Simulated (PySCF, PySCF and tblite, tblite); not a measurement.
# C₉H₁₈: conformers and averaged spectra, part 3 of 4

PySCF and tblite. Atoms count from 0.

## 11. Shieldings, conformer 2: PBE0/6-31G*

What the job is given:

```
{"job": {"xc": "PBE0", "basis": "6-31G*", "kind": "nmr", "pop": false}, "charge": 0, "multiplicity": 1}
C      3.062835     0.275321     0.887857
C      2.421767    -1.029051     0.428425
C      1.351262    -0.832894    -0.646716
C      0.151967     0.028119    -0.234693
C     -0.643675    -0.593629     0.913902
C     -1.843384     0.274788     1.283283
C     -2.753665     0.481311     0.077634
C     -1.969297     1.106874    -1.070718
C     -0.773666     0.233116    -1.437084
H      3.430068     0.840208     0.033558
H      3.901584     0.070622     1.549806
H      2.350298     0.892441     1.428954
H      3.198951    -1.676115     0.013699
H      1.995657    -1.547776     1.288648
H      1.820835    -0.370903    -1.519584
H      0.985288    -1.815954    -0.955285
H      0.514180     1.010904     0.083548
H     -0.991380    -1.585360     0.613795
H     -0.006125    -0.713065     1.791324
H     -1.490308     1.246097     1.638742
H     -2.401972    -0.194421     2.096435
H     -3.594903     1.122626     0.349746
H     -3.156485    -0.482775    -0.241712
H     -1.616230     2.096655    -0.770857
H     -2.616927     1.233172    -1.941269
H     -1.129904    -0.739489    -1.786111
H     -0.216668     0.695602    -2.255539
```

Standard output:

```text
coarse grid: 20936 points
cycle   1  E = -353.3734753262  dE =  8.742e-01  |g| = 5.307e-01  |ddm| = 4.287e+00
cycle   2  E = -353.3559893699  dE =  1.749e-02  |g| = 6.055e-01  |ddm| = 1.272e+00
cycle   3  E = -353.4533277131  dE = -9.734e-02  |g| = 4.204e-02  |ddm| = 6.907e-01
cycle   4  E = -353.4536535605  dE = -3.258e-04  |g| = 1.988e-02  |ddm| = 6.729e-02
cycle   5  E = -353.4537445073  dE = -9.095e-05  |g| = 5.437e-03  |ddm| = 2.432e-02
cycle   6  E = -353.4537518516  dE = -7.344e-06  |g| = 4.947e-04  |ddm| = 5.481e-03
final grid: 197568 points
cycle   7  E = -353.3769294720  dE = -7.620e-05  |g| = 1.149e-02  |ddm| = 3.984e-02
cycle   8  E = -353.3769193572  dE =  1.011e-05  |g| = 1.323e-02  |ddm| = 2.644e-02
cycle   9  E = -353.3769654178  dE = -4.606e-05  |g| = 8.111e-04  |ddm| = 1.425e-02
cycle  10  E = -353.3769655642  dE = -1.465e-07  |g| = 2.324e-04  |ddm| = 1.195e-03
cycle  11  E = -353.3769655770  dE = -1.275e-08  |g| = 5.680e-05  |ddm| = 2.647e-04
cycle  12  E = -353.3769655778  dE = -8.054e-10  |g| = 9.302e-06  |ddm| = 6.703e-05
converged SCF energy = -353.3769655778

GIAO shielding tensors (ppm)
atom      isotropic    diamagn.    paramagn.     s11        s22        s33       span
  0 C      182.517     246.958     -64.441    170.422    182.826    194.303     23.881
  1 C      176.261     241.331     -65.071    167.732    177.705    183.345     15.613
  2 C      157.163     243.984     -86.821    145.028    154.258    172.202     27.174
  3 C      162.449     240.519     -78.070    159.043    161.279    167.025      7.983
  4 C      165.450     245.151     -79.701    153.467    169.663    173.218     19.751
  5 C      168.488     242.956     -74.468    165.522    169.474    170.466      4.944
  6 C      168.036     242.083     -74.047    165.365    167.802    170.940      5.575
  7 C      168.036     242.743     -74.707    165.481    169.082    169.545      4.064
  8 C      160.146     244.768     -84.622    153.560    155.586    171.291     17.732
  9 H       31.725      29.916       1.809     27.758     29.845     37.572      9.813
 10 H       31.337      29.074       2.263     26.793     28.541     38.678     11.884
 11 H       31.198      30.376       0.823     25.989     32.180     35.426      9.436
 12 H       30.899      29.522       1.377     25.248     29.728     37.722     12.474
 13 H       30.674      30.082       0.592     26.390     30.644     34.989      8.599
 14 H       30.944      31.766      -0.823     26.006     31.347     35.477      9.471
 15 H       30.998      31.485      -0.488     26.397     31.420     35.176      8.779
 16 H       30.666      32.499      -1.833     26.134     31.149     34.716      8.581
 17 H       31.528      32.087      -0.559     27.536     31.023     36.025      8.489
 18 H       30.324      31.777      -1.454     24.349     31.538     35.084     10.736
 19 H       30.960      30.220       0.740     27.128     29.514     36.239      9.110
 20 H       30.514      29.527       0.987     25.409     28.848     37.285     11.877
 21 H       30.583      28.741       1.842     25.820     28.451     37.477     11.658
 22 H       31.017      29.562       1.455     27.728     28.718     36.606      8.878
 23 H       30.893      29.933       0.960     27.417     29.089     36.174      8.757
 24 H       30.545      29.221       1.324     25.554     28.650     37.432     11.877
 25 H       31.213      31.766      -0.553     27.351     30.895     35.391      8.039
 26 H       30.704      31.202      -0.498     25.649     30.488     35.974     10.325
```

Wall time 28 s (1 thread of Arm Neoverse V1, shared host); peak memory 0.88 GiB.

In short: HOMO -7.87 eV, LUMO 2.59 eV; dipole 0.03 D.

## 12. Shieldings, conformer 3: PBE0/6-31G*

What the job is given:

```
{"job": {"xc": "PBE0", "basis": "6-31G*", "kind": "nmr", "pop": false}, "charge": 0, "multiplicity": 1}
C      3.639722    -0.298849    -0.694333
C      2.189237    -0.425643    -0.242693
C      1.294447     0.560276    -0.991578
C     -0.193975     0.523716    -0.619856
C     -0.448473     0.886042     0.844085
C     -1.947647     0.957975     1.121740
C     -2.614559    -0.374354     0.793091
C     -2.349984    -0.758954    -0.659420
C     -0.848957    -0.823519    -0.927974
H      3.727297    -0.502383    -1.759542
H      4.272395    -1.002483    -0.157922
H      4.010663     0.706929    -0.508246
H      1.849059    -1.446310    -0.423399
H      2.134134    -0.235431     0.830116
H      1.668493     1.572046    -0.812135
H      1.385458     0.364813    -2.063637
H     -0.690331     1.282185    -1.239274
H     -0.005232     0.129369     1.493826
H      0.019205     1.845984     1.074890
H     -2.393406     1.746311     0.510123
H     -2.119624     1.211495     2.170366
H     -3.689974    -0.307307     0.971697
H     -2.213989    -1.150127     1.450121
H     -2.805693    -0.016726    -1.319352
H     -2.808720    -1.726003    -0.877706
H     -0.410722    -1.599249    -0.297711
H     -0.668718    -1.093378    -1.971059
```

Standard output:

```text
coarse grid: 20936 points
cycle   1  E = -353.3743121199  dE =  8.742e-01  |g| = 5.297e-01  |ddm| = 4.286e+00
cycle   2  E = -353.3575742123  dE =  1.674e-02  |g| = 6.025e-01  |ddm| = 1.268e+00
cycle   3  E = -353.4539287395  dE = -9.635e-02  |g| = 4.228e-02  |ddm| = 6.846e-01
cycle   4  E = -353.4542521277  dE = -3.234e-04  |g| = 2.016e-02  |ddm| = 6.650e-02
cycle   5  E = -353.4543458300  dE = -9.370e-05  |g| = 5.375e-03  |ddm| = 2.437e-02
cycle   6  E = -353.4543530725  dE = -7.243e-06  |g| = 5.516e-04  |ddm| = 5.811e-03
final grid: 197568 points
cycle   7  E = -353.3763355364  dE = -6.852e-05  |g| = 1.127e-02  |ddm| = 3.771e-02
cycle   8  E = -353.3763257165  dE =  9.820e-06  |g| = 1.300e-02  |ddm| = 2.572e-02
cycle   9  E = -353.3763701378  dE = -4.442e-05  |g| = 7.579e-04  |ddm| = 1.380e-02
cycle  10  E = -353.3763702621  dE = -1.243e-07  |g| = 2.257e-04  |ddm| = 1.065e-03
cycle  11  E = -353.3763702742  dE = -1.211e-08  |g| = 5.528e-05  |ddm| = 2.630e-04
cycle  12  E = -353.3763702750  dE = -7.719e-10  |g| = 1.017e-05  |ddm| = 7.163e-05
converged SCF energy = -353.3763702750

GIAO shielding tensors (ppm)
atom      isotropic    diamagn.    paramagn.     s11        s22        s33       span
  0 C      179.510     245.098     -65.587    169.382    173.012    196.138     26.756
  1 C      177.668     245.918     -68.250    172.081    179.413    181.511      9.430
  2 C      156.207     243.135     -86.928    145.388    147.771    175.462     30.075
  3 C      157.760     238.925     -81.165    150.114    151.662    171.505     21.390
  4 C      164.123     245.732     -81.608    158.040    165.901    168.429     10.389
  5 C      167.690     242.543     -74.853    165.193    168.685    169.192      3.999
  6 C      168.355     242.605     -74.250    165.058    167.903    172.103      7.045
  7 C      167.699     242.368     -74.669    165.189    168.701    169.209      4.020
  8 C      164.127     245.614     -81.486    158.047    165.928    168.407     10.360
  9 H       31.551      28.874       2.677     27.316     29.953     37.384     10.069
 10 H       31.198      28.300       2.898     26.436     28.776     38.382     11.946
 11 H       31.550      28.880       2.670     27.313     29.954     37.383     10.070
 12 H       30.926      31.889      -0.962     24.631     33.065     35.083     10.451
 13 H       30.927      31.880      -0.954     24.632     33.063     35.084     10.452
 14 H       30.831      31.799      -0.967     26.190     31.285     35.019      8.830
 15 H       30.832      31.852      -1.020     26.187     31.288     35.020      8.833
 16 H       30.708      31.903      -1.195     26.414     31.003     34.708      8.293
 17 H       30.892      32.336      -1.444     26.301     31.742     34.633      8.333
 18 H       30.759      31.633      -0.874     25.403     30.666     36.208     10.805
 19 H       30.932      30.327       0.605     27.297     29.047     36.453      9.156
 20 H       30.506      29.391       1.114     25.565     28.680     37.273     11.707
 21 H       30.617      29.001       1.616     25.869     28.500     37.480     11.612
 22 H       31.067      29.591       1.476     28.048     28.722     36.432      8.384
 23 H       30.935      30.176       0.759     27.304     29.048     36.454      9.150
 24 H       30.509      29.240       1.269     25.567     28.682     37.278     11.711
 25 H       30.894      32.216      -1.322     26.308     31.742     34.634      8.326
 26 H       30.761      31.525      -0.764     25.403     30.670     36.209     10.806
```

Run time: 28 s. Hardware: 1 thread of Arm Neoverse V1, shared host; peak memory 0.84 GiB.

In short: HOMO -7.94 eV, LUMO 2.76 eV; dipole 0.08 D.

## 13. Shieldings, conformer 4: PBE0/6-31G*

What the job is given:

```
{"job": {"xc": "PBE0", "basis": "6-31G*", "kind": "nmr", "pop": false}, "charge": 0, "multiplicity": 1}
C      3.285745    -0.396541     1.344978
C      2.276254    -0.646883     0.230921
C      1.099450     0.323670     0.312743
C      0.101144     0.163875    -0.840566
C     -0.840760     1.369356    -0.946853
C     -1.845468     1.421531     0.200215
C     -2.667433     0.137928     0.243625
C     -1.751779    -1.072593     0.390109
C     -0.734115    -1.118239    -0.746590
H      4.120648    -1.089547     1.269290
H      2.819278    -0.527031     2.319299
H      3.675636     0.617583     1.286469
H      2.770516    -0.534523    -0.737176
H      1.917001    -1.675107     0.301706
H      0.597725     0.190748     1.271324
H      1.493237     1.343422     0.288512
H      0.686225     0.116561    -1.768121
H     -0.256681     2.292239    -0.970682
H     -1.390195     1.301785    -1.889518
H     -2.506420     2.281074     0.066594
H     -1.320377     1.552800     1.147761
H     -3.241404     0.046234    -0.681866
H     -3.375992     0.173999     1.074105
H     -2.345030    -1.990033     0.381692
H     -1.236690    -1.024819     1.351112
H     -0.079713    -1.982387    -0.621519
H     -1.270696    -1.248676    -1.690103
```

Standard output:

```text
coarse grid: 20936 points
cycle   1  E = -353.3711016054  dE =  8.738e-01  |g| = 5.316e-01  |ddm| = 4.288e+00
cycle   2  E = -353.3516237437  dE =  1.948e-02  |g| = 6.135e-01  |ddm| = 1.277e+00
cycle   3  E = -353.4510127914  dE = -9.939e-02  |g| = 4.548e-02  |ddm| = 6.970e-01
cycle   4  E = -353.4514041387  dE = -3.913e-04  |g| = 1.978e-02  |ddm| = 6.992e-02
cycle   5  E = -353.4514934633  dE = -8.932e-05  |g| = 5.908e-03  |ddm| = 2.470e-02
cycle   6  E = -353.4515022927  dE = -8.829e-06  |g| = 6.464e-04  |ddm| = 6.398e-03
final grid: 197568 points
cycle   7  E = -353.3748604960  dE = -8.208e-05  |g| = 1.138e-02  |ddm| = 4.296e-02
cycle   8  E = -353.3748505191  dE =  9.977e-06  |g| = 1.314e-02  |ddm| = 2.588e-02
cycle   9  E = -353.3748957345  dE = -4.522e-05  |g| = 8.541e-04  |ddm| = 1.393e-02
cycle  10  E = -353.3748958948  dE = -1.603e-07  |g| = 2.325e-04  |ddm| = 1.236e-03
cycle  11  E = -353.3748959075  dE = -1.270e-08  |g| = 6.805e-05  |ddm| = 2.849e-04
cycle  12  E = -353.3748959086  dE = -1.161e-09  |g| = 1.261e-05  |ddm| = 8.437e-05
cycle  13  E = -353.3748959087  dE = -4.150e-11  |g| = 2.970e-06  |ddm| = 1.969e-05
converged SCF energy = -353.3748959087

GIAO shielding tensors (ppm)
atom      isotropic    diamagn.    paramagn.     s11        s22        s33       span
  0 C      179.626     245.547     -65.920    169.304    173.703    195.872     26.568
  1 C      171.918     244.451     -72.533    158.110    175.633    182.010     23.900
  2 C      161.721     245.230     -83.508    137.644    164.729    182.791     45.147
  3 C      161.250     238.418     -77.167    149.113    164.028    170.610     21.497
  4 C      161.378     243.422     -82.044    150.484    162.165    171.485     21.001
  5 C      173.116     243.228     -70.112    166.989    173.480    178.879     11.890
  6 C      168.066     241.931     -73.865    165.200    167.868    171.129      5.929
  7 C      174.068     243.510     -69.442    166.579    173.704    181.922     15.344
  8 C      167.921     243.826     -75.905    161.222    170.248    172.292     11.069
  9 H       31.169      28.237       2.932     26.460     28.579     38.468     12.008
 10 H       31.428      29.047       2.381     27.117     30.300     36.867      9.750
 11 H       31.411      29.046       2.365     27.264     29.871     37.099      9.835
 12 H       31.096      31.209      -0.113     25.786     31.429     36.073     10.287
 13 H       30.665      31.312      -0.647     24.913     32.609     34.473      9.560
 14 H       30.308      32.636      -2.328     25.707     31.656     33.562      7.856
 15 H       31.152      32.624      -1.472     25.596     32.845     35.016      9.420
 16 H       30.571      31.481      -0.910     26.515     29.512     35.687      9.171
 17 H       30.710      30.697       0.013     26.498     29.389     36.242      9.744
 18 H       30.640      31.079      -0.439     26.964     28.697     36.257      9.293
 19 H       30.863      29.616       1.246     25.848     28.741     37.999     12.152
 20 H       30.735      30.240       0.495     27.115     30.176     34.914      7.799
 21 H       30.999      29.914       1.085     27.316     28.920     36.762      9.446
 22 H       30.601      28.920       1.681     26.015     28.404     37.385     11.370
 23 H       30.869      29.941       0.928     25.811     28.897     37.899     12.088
 24 H       30.666      30.679      -0.013     26.771     30.327     34.900      8.129
 25 H       30.512      31.264      -0.753     25.601     30.293     35.641     10.040
 26 H       30.840      31.395      -0.555     26.982     28.891     36.648      9.666
```

It took 32 s on 1 thread of Arm Neoverse V1, shared host; peak memory 0.84 GiB.

This run: HOMO -7.91 eV, LUMO 2.52 eV; dipole 0.05 D.

## 14. Shieldings, conformer 5: PBE0/6-31G*

What the job is given:

```
{"job": {"xc": "PBE0", "basis": "6-31G*", "kind": "nmr", "pop": false}, "charge": 0, "multiplicity": 1}
C     -3.009947     0.869973    -0.240467
C     -2.662298    -0.598998    -0.034224
C     -1.314600    -1.001365    -0.636083
C     -0.101497    -0.337536     0.040152
C      0.457563     0.816856    -0.795092
C      1.639800     1.480146    -0.094005
C      2.745366     0.463018     0.168222
C      2.204507    -0.700093     0.992868
C      1.018149    -1.352300     0.288585
H     -4.008124     1.077755     0.139303
H     -2.987782     1.120976    -1.298827
H     -2.308654     1.514006     0.283439
H     -2.657701    -0.822696     1.035326
H     -3.441892    -1.212215    -0.493538
H     -1.221563    -2.086580    -0.547547
H     -1.315098    -0.764069    -1.702204
H     -0.414663     0.058110     1.012843
H      0.786414     0.428541    -1.762649
H     -0.321092     1.557773    -0.981793
H      1.306661     1.905509     0.856033
H      2.023215     2.297506    -0.708921
H      3.575820     0.939609     0.693802
H      3.124287     0.086355    -0.784891
H      1.885078    -0.331343     1.970811
H      2.991343    -1.439971     1.156210
H      1.346665    -1.765883    -0.668227
H      0.640147    -2.176659     0.898074
```

Standard output:

```text
coarse grid: 20936 points
cycle   1  E = -353.3707036164  dE =  8.703e-01  |g| = 5.298e-01  |ddm| = 4.291e+00
cycle   2  E = -353.3534405139  dE =  1.726e-02  |g| = 6.041e-01  |ddm| = 1.269e+00
cycle   3  E = -353.4503085398  dE = -9.687e-02  |g| = 4.190e-02  |ddm| = 6.891e-01
cycle   4  E = -353.4506346331  dE = -3.261e-04  |g| = 1.961e-02  |ddm| = 6.701e-02
cycle   5  E = -353.4507227373  dE = -8.810e-05  |g| = 5.506e-03  |ddm| = 2.407e-02
cycle   6  E = -353.4507302733  dE = -7.536e-06  |g| = 5.085e-04  |ddm| = 5.541e-03
final grid: 197568 points
cycle   7  E = -353.3736730622  dE = -7.538e-05  |g| = 1.102e-02  |ddm| = 4.137e-02
cycle   8  E = -353.3736640526  dE =  9.010e-06  |g| = 1.267e-02  |ddm| = 2.557e-02
cycle   9  E = -353.3737063022  dE = -4.225e-05  |g| = 7.725e-04  |ddm| = 1.358e-02
cycle  10  E = -353.3737064345  dE = -1.323e-07  |g| = 2.271e-04  |ddm| = 1.151e-03
cycle  11  E = -353.3737064465  dE = -1.204e-08  |g| = 5.974e-05  |ddm| = 2.629e-04
cycle  12  E = -353.3737064474  dE = -8.922e-10  |g| = 9.281e-06  |ddm| = 6.935e-05
converged SCF energy = -353.3737064474

GIAO shielding tensors (ppm)
atom      isotropic    diamagn.    paramagn.     s11        s22        s33       span
  0 C      180.979     247.174     -66.195    169.313    181.631    191.992     22.679
  1 C      170.058     240.697     -70.639    161.333    167.338    181.503     20.170
  2 C      157.637     244.312     -86.675    143.867    153.969    175.077     31.210
  3 C      156.951     240.494     -83.543    139.420    160.357    171.076     31.656
  4 C      158.896     245.380     -86.483    147.931    157.369    171.390     23.459
  5 C      168.066     243.234     -75.169    165.714    169.018    169.465      3.751
  6 C      168.711     242.036     -73.325    165.160    168.019    172.952      7.792
  7 C      167.493     242.792     -75.300    165.240    168.053    169.186      3.945
  8 C      159.377     244.806     -85.429    150.407    156.270    171.453     21.046
  9 H       31.284      29.169       2.115     26.630     28.588     38.634     12.004
 10 H       31.629      30.033       1.596     27.958     30.059     36.870      8.912
 11 H       31.152      30.566       0.586     26.383     32.162     34.911      8.528
 12 H       30.857      29.780       1.077     26.591     30.158     35.822      9.231
 13 H       30.710      29.315       1.395     25.197     29.406     37.528     12.331
 14 H       30.897      31.337      -0.440     25.426     32.227     35.038      9.613
 15 H       31.158      31.713      -0.555     27.547     31.175     34.754      7.207
 16 H       31.047      32.508      -1.461     27.092     31.580     34.469      7.377
 17 H       31.179      32.329      -1.150     27.543     30.796     35.199      7.657
 18 H       30.307      32.012      -1.704     24.849     31.024     35.049     10.199
 19 H       30.925      30.298       0.627     27.158     29.659     35.957      8.799
 20 H       30.620      29.646       0.974     25.585     28.943     37.332     11.746
 21 H       30.639      28.749       1.890     25.973     28.466     37.478     11.505
 22 H       31.055      29.609       1.446     27.775     28.741     36.649      8.874
 23 H       30.902      29.903       1.000     27.455     29.188     36.063      8.608
 24 H       30.565      29.226       1.339     25.603     28.697     37.395     11.792
 25 H       31.083      31.716      -0.633     27.297     30.681     35.272      7.975
 26 H       30.605      31.163      -0.558     25.633     30.473     35.708     10.075
```

Run time: 31 s. Hardware: 1 thread of Arm Neoverse V1, shared host; peak memory 0.84 GiB.

In short: HOMO -7.81 eV, LUMO 2.69 eV; dipole 0.05 D.

(Continued in part 4 of 4.)
